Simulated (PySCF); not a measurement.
# H₂Rh radical: EPR parameters, part 2 of 2

PySCF 2.14.0. Atoms count from 0.

### 5 EPR parameters: OLYP/pcH-1 Rh:dyall-v2z (OLYP), spin–orbit

What the job is given:

```
{"job": {"kind": "hepr", "xc": "OLYP", "basis": {"default": "pcH-1", "Rh": "dyall-v2z"}, "rel": "so"}, "charge": 0, "multiplicity": 2}
Rh     0.003003     0.747695    -0.021733
H     -0.993907    -0.405703    -0.043861
H      1.006083    -0.400102    -0.048540
```

With the program's defaults for keys left out, this is: OLYP/pcH-1 Rh:dyall-v2z EPR parameters from three collinear SCF solutions, X2C with spin-orbit coupling, screened-nuclear two-electron part, Gaussian nuclei, gas phase.

The log of the run:

```text
spin-free SCF
coarse grid: 13120 points
cycle   1  E = -4783.0152880579  dE =  3.059e+00  |g| = 2.737e+00  |ddm| = 2.522e+00
cycle   2  E = -4779.1550385718  dE =  3.860e+00  |g| = 5.810e+00  |ddm| = 5.442e+00
cycle   3  E = -4784.3773718986  dE = -5.222e+00  |g| = 2.367e+00  |ddm| = 3.379e+00
cycle   4  E = -4786.3472168221  dE = -1.970e+00  |g| = 2.465e-01  |ddm| = 1.697e+00
cycle   5  E = -4786.3402025479  dE =  7.014e-03  |g| = 2.830e-01  |ddm| = 4.669e-01
cycle   6  E = -4786.3801823471  dE = -3.998e-02  |g| = 4.964e-02  |ddm| = 2.293e-01
cycle   7  E = -4786.3811338534  dE = -9.515e-04  |g| = 9.588e-03  |ddm| = 4.190e-02
cycle   8  E = -4786.3812276553  dE = -9.380e-05  |g| = 3.388e-03  |ddm| = 1.654e-02
cycle   9  E = -4786.3812373137  dE = -9.658e-06  |g| = 1.651e-03  |ddm| = 4.971e-03
final grid: 24968 points
cycle  10  E = -4786.3809909518  dE = -3.645e-06  |g| = 1.052e-02  |ddm| = 4.301e-03
cycle  11  E = -4786.3808908190  dE =  1.001e-04  |g| = 1.921e-02  |ddm| = 1.230e-02
cycle  12  E = -4786.3809879360  dE = -9.712e-05  |g| = 6.856e-03  |ddm| = 1.267e-02
cycle  13  E = -4786.3810013371  dE = -1.340e-05  |g| = 3.645e-04  |ddm| = 3.098e-03
cycle  14  E = -4786.3810013999  dE = -6.278e-08  |g| = 5.233e-05  |ddm| = 2.310e-04
cycle  15  E = -4786.3810014014  dE = -1.519e-09  |g| = 3.278e-05  |ddm| = 6.576e-05
converged SCF energy = -4786.3810014014
two-component SCF, magnetisation along principal axis 1
cycle   1  E = -4786.0462486838  dE = -4.786e+03  |FDS-SDF| = 6.323e+01
cycle   2  E = -4786.7963880443  dE = -7.501e-01  |FDS-SDF| = 3.244e-02
cycle   3  E = -4786.7963868262  dE =  1.218e-06  |FDS-SDF| = 6.741e-03
cycle   4  E = -4786.7963610778  dE =  2.575e-05  |FDS-SDF| = 1.334e-02
cycle   5  E = -4786.7963915276  dE = -3.045e-05  |FDS-SDF| = 1.339e-03
cycle   6  E = -4786.7963916506  dE = -1.231e-07  |FDS-SDF| = 2.448e-04
cycle   7  E = -4786.7963916641  dE = -1.344e-08  |FDS-SDF| = 6.698e-05
converged, E = -4786.7963916641
two-component SCF, magnetisation along principal axis 2
cycle   1  E = -4786.0462486838  dE = -4.786e+03  |FDS-SDF| = 6.323e+01
cycle   2  E = -4786.7963785398  dE = -7.501e-01  |FDS-SDF| = 3.245e-02
cycle   3  E = -4786.7963780368  dE =  5.029e-07  |FDS-SDF| = 6.529e-03
cycle   4  E = -4786.7963584517  dE =  1.959e-05  |FDS-SDF| = 1.154e-02
cycle   5  E = -4786.7963818314  dE = -2.338e-05  |FDS-SDF| = 1.438e-03
cycle   6  E = -4786.7963818803  dE = -4.884e-08  |FDS-SDF| = 2.631e-04
cycle   7  E = -4786.7963818956  dE = -1.537e-08  |FDS-SDF| = 6.224e-05
converged, E = -4786.7963818956
two-component SCF, magnetisation along principal axis 3
cycle   1  E = -4786.0462486839  dE = -4.786e+03  |FDS-SDF| = 6.323e+01
cycle   2  E = -4786.7963173089  dE = -7.501e-01  |FDS-SDF| = 3.245e-02
cycle   3  E = -4786.7963174369  dE = -1.280e-07  |FDS-SDF| = 6.374e-03
cycle   4  E = -4786.7963027186  dE =  1.472e-05  |FDS-SDF| = 9.947e-03
cycle   5  E = -4786.7963204268  dE = -1.771e-05  |FDS-SDF| = 1.727e-03
cycle   6  E = -4786.7963204984  dE = -7.157e-08  |FDS-SDF| = 2.621e-04
cycle   7  E = -4786.7963205137  dE = -1.533e-08  |FDS-SDF| = 6.479e-05
converged, E = -4786.7963205137

g tensor 1.99987 2.40265 2.44073   isotropic 2.28108

Hyperfine (MHz)
atom isotope      a_iso        A1        A2        A3
  0  103Rh     -294.98    -297.93    -295.09    -291.94
  1     1H      -33.86     -56.58     -42.52      -2.47
  2     1H      -33.85     -56.58     -42.52      -2.46

Field gradients (au) and densities at the nuclei (bohr^-3)
atom        Vxx        Vyy        Vzz        centre      nuclear mean
  0 Rh    -0.3402    -0.3787     0.7188     119408.379     117058.599
  1 H     -0.0814    -0.0852     0.1666          0.415          0.415
  2 H     -0.0814    -0.0852     0.1667          0.415          0.415
without picture change
  0 Rh                           0.7522                    240273.130
```

Run time: 18 s. Hardware: 1 thread of Arm Neoverse N1, shared host; peak memory 0.39 GiB.

In short:

| quantity | value |
| --- | --- |
| g(iso) | 2.2811 |

Mulliken spin populations:

```
atom  value (e)
 Rh0       1.03
  H1      -0.02
  H2      -0.02
```

### 6 EPR parameters: B3LPY/pcH-1 Rh:dyall-v2z (grid level 0; B3LPY; max_cycle 50), spin–orbit

What the job is given:

```
{"job": {"kind": "hepr", "xc": "B3LPY", "basis": {"default": "pcH-1", "Rh": "dyall-v2z"}, "rel": "so", "grid": 0, "scf": {"max_cycle": 50}}, "charge": 0, "multiplicity": 2}
Rh     0.003003     0.747695    -0.021733
H     -0.993907    -0.405703    -0.043861
H      1.006083    -0.400102    -0.048540
```

Level: B3LPY/pcH-1 Rh:dyall-v2z.

The log of the run:

```text
KeyError: "LibXCFunctional: name 'B3LPY' not found."
```

Hardware: 1 thread of Arm Neoverse N1, shared host.

Diagnosis: No functional is called B3LPY: the name is misspelt. The remedy is to type the name correctly.

### 7 EPR parameters: OLYP/6-31G* Rh:x2c-TZVPall (OLYP; basis 6-31G* with x2c-TZVPall), spin–orbit

What the job is given:

```
{"job": {"kind": "hepr", "xc": "OLYP", "basis": {"default": "6-31G*", "Rh": "x2c-TZVPall"}, "rel": "so"}, "charge": 0, "multiplicity": 2}
Rh     0.003003     0.747695    -0.021733
H     -0.993907    -0.405703    -0.043861
H      1.006083    -0.400102    -0.048540
```

Method: OLYP/6-31G* Rh:x2c-TZVPall EPR parameters from three collinear SCF solutions, X2C with spin-orbit coupling, screened-nuclear two-electron part, Gaussian nuclei, gas phase.

The log of the run:

```text
spin-free SCF
coarse grid: 13120 points
cycle   1  E = -4782.5950176402  dE =  3.604e+00  |g| = 2.845e+00  |ddm| = 2.474e+00
cycle   2  E = -4778.8929448071  dE =  3.702e+00  |g| = 5.483e+00  |ddm| = 5.127e+00
cycle   3  E = -4784.4744732075  dE = -5.582e+00  |g| = 2.204e+00  |ddm| = 3.176e+00
cycle   4  E = -4786.2845974233  dE = -1.810e+00  |g| = 2.229e-01  |ddm| = 1.681e+00
cycle   5  E = -4786.2882083446  dE = -3.611e-03  |g| = 2.331e-01  |ddm| = 4.972e-01
cycle   6  E = -4786.3191729554  dE = -3.096e-02  |g| = 3.082e-02  |ddm| = 2.321e-01
cycle   7  E = -4786.3195413134  dE = -3.684e-04  |g| = 7.253e-03  |ddm| = 2.686e-02
cycle   8  E = -4786.3196170909  dE = -7.578e-05  |g| = 2.255e-03  |ddm| = 1.649e-02
cycle   9  E = -4786.3196241356  dE = -7.045e-06  |g| = 1.224e-03  |ddm| = 5.470e-03
final grid: 24968 points
cycle  10  E = -4786.3175080111  dE =  5.079e-06  |g| = 4.240e-03  |ddm| = 3.382e-03
cycle  11  E = -4786.3174474254  dE =  6.059e-05  |g| = 1.444e-02  |ddm| = 9.901e-03
cycle  12  E = -4786.3175140300  dE = -6.660e-05  |g| = 2.028e-04  |ddm| = 7.458e-03
cycle  13  E = -4786.3175140513  dE = -2.131e-08  |g| = 5.502e-05  |ddm| = 2.082e-04
cycle  14  E = -4786.3175140540  dE = -2.627e-09  |g| = 3.964e-05  |ddm| = 1.071e-04
converged SCF energy = -4786.3175140540
two-component SCF, magnetisation along principal axis 1
cycle   1  E = -4785.9835872502  dE = -4.786e+03  |FDS-SDF| = 1.403e+00
cycle   2  E = -4786.0079795723  dE = -2.439e-02  |FDS-SDF| = 1.522e-02
cycle   3  E = -4786.0078663816  dE =  1.132e-04  |FDS-SDF| = 3.102e-02
cycle   4  E = -4786.0079751997  dE = -1.088e-04  |FDS-SDF| = 1.014e-02
cycle   5  E = -4786.0079945025  dE = -1.930e-05  |FDS-SDF| = 9.633e-04
cycle   6  E = -4786.0079947134  dE = -2.109e-07  |FDS-SDF| = 1.943e-04
cycle   7  E = -4786.0079947210  dE = -7.533e-09  |FDS-SDF| = 2.661e-05
converged, E = -4786.0079947210
two-component SCF, magnetisation along principal axis 2
cycle   1  E = -4785.9835872502  dE = -4.786e+03  |FDS-SDF| = 1.403e+00
cycle   2  E = -4786.0079722219  dE = -2.438e-02  |FDS-SDF| = 1.510e-02
cycle   3  E = -4786.0078634342  dE =  1.088e-04  |FDS-SDF| = 3.047e-02
cycle   4  E = -4786.0079671612  dE = -1.037e-04  |FDS-SDF| = 1.019e-02
cycle   5  E = -4786.0079865989  dE = -1.944e-05  |FDS-SDF| = 9.486e-04
cycle   6  E = -4786.0079868028  dE = -2.039e-07  |FDS-SDF| = 1.863e-04
cycle   7  E = -4786.0079868097  dE = -6.959e-09  |FDS-SDF| = 2.362e-05
converged, E = -4786.0079868097
two-component SCF, magnetisation along principal axis 3
cycle   1  E = -4785.9835872502  dE = -4.786e+03  |FDS-SDF| = 1.403e+00
cycle   2  E = -4786.0079156713  dE = -2.433e-02  |FDS-SDF| = 1.503e-02
cycle   3  E = -4786.0078108548  dE =  1.048e-04  |FDS-SDF| = 3.001e-02
cycle   4  E = -4786.0079100000  dE = -9.915e-05  |FDS-SDF| = 1.026e-02
cycle   5  E = -4786.0079297115  dE = -1.971e-05  |FDS-SDF| = 9.451e-04
cycle   6  E = -4786.0079299145  dE = -2.029e-07  |FDS-SDF| = 1.835e-04
cycle   7  E = -4786.0079299215  dE = -7.057e-09  |FDS-SDF| = 2.391e-05
converged, E = -4786.0079299215

g tensor 1.99917 2.38920 2.41932   isotropic 2.26923

Hyperfine (MHz)
atom isotope      a_iso        A1        A2        A3
  0  103Rh     -306.63    -310.19    -307.62    -302.09
  1     1H      -32.02     -54.31     -40.50      -1.26
  2     1H      -32.02     -54.32     -40.50      -1.25

Field gradients (au) and densities at the nuclei (bohr^-3)
atom        Vxx        Vyy        Vzz        centre      nuclear mean
  0 Rh    -0.2838    -0.3262     0.6100     108371.099     108010.320
  1 H     -0.0801    -0.0824     0.1624          0.380          0.380
  2 H     -0.0801    -0.0824     0.1625          0.380          0.380
without picture change
  0 Rh                           0.6427                    202536.768
```

Run time: 13 s. Hardware: 1 thread of Arm Neoverse N1, shared host; peak memory 0.39 GiB.

Key values:

```csv
quantity,value
g(iso),2.2692
```

### 8 Results

This closing draws on all 2 parts.

| quantity | value |
| --- | --- |
| point group | C2v |
| rotational constants (main isotopes) | 250.73, 193.01, 109.06 GHz |
| g(iso) (step 5, OLYP/pcH-1 Rh:dyall-v2z (OLYP), spin–orbit) | 2.2811 |
| a(iso) (step 5, OLYP/pcH-1 Rh:dyall-v2z (OLYP), spin–orbit) | 103Rh Rh0 -295.0, 1H H1 -33.9, 1H H2 -33.9 MHz |
| g(iso) (step 7, OLYP/6-31G* Rh:x2c-TZVPall (OLYP; basis 6-31G* with x2c-TZVPall), spin–orbit) | 2.2692 |
| a(iso) (step 7, OLYP/6-31G* Rh:x2c-TZVPall (OLYP; basis 6-31G* with x2c-TZVPall), spin–orbit) | 103Rh Rh0 -306.6, 1H H1 -32.0, 1H H2 -32.0 MHz |
| runs | 1 failed, 1 ended on unsound input |

In words: Over 3 steps the energy fell by 0.087 eV; of the close pairs, Rh0–H2 changed most, 1.442 to 1.525 Å.
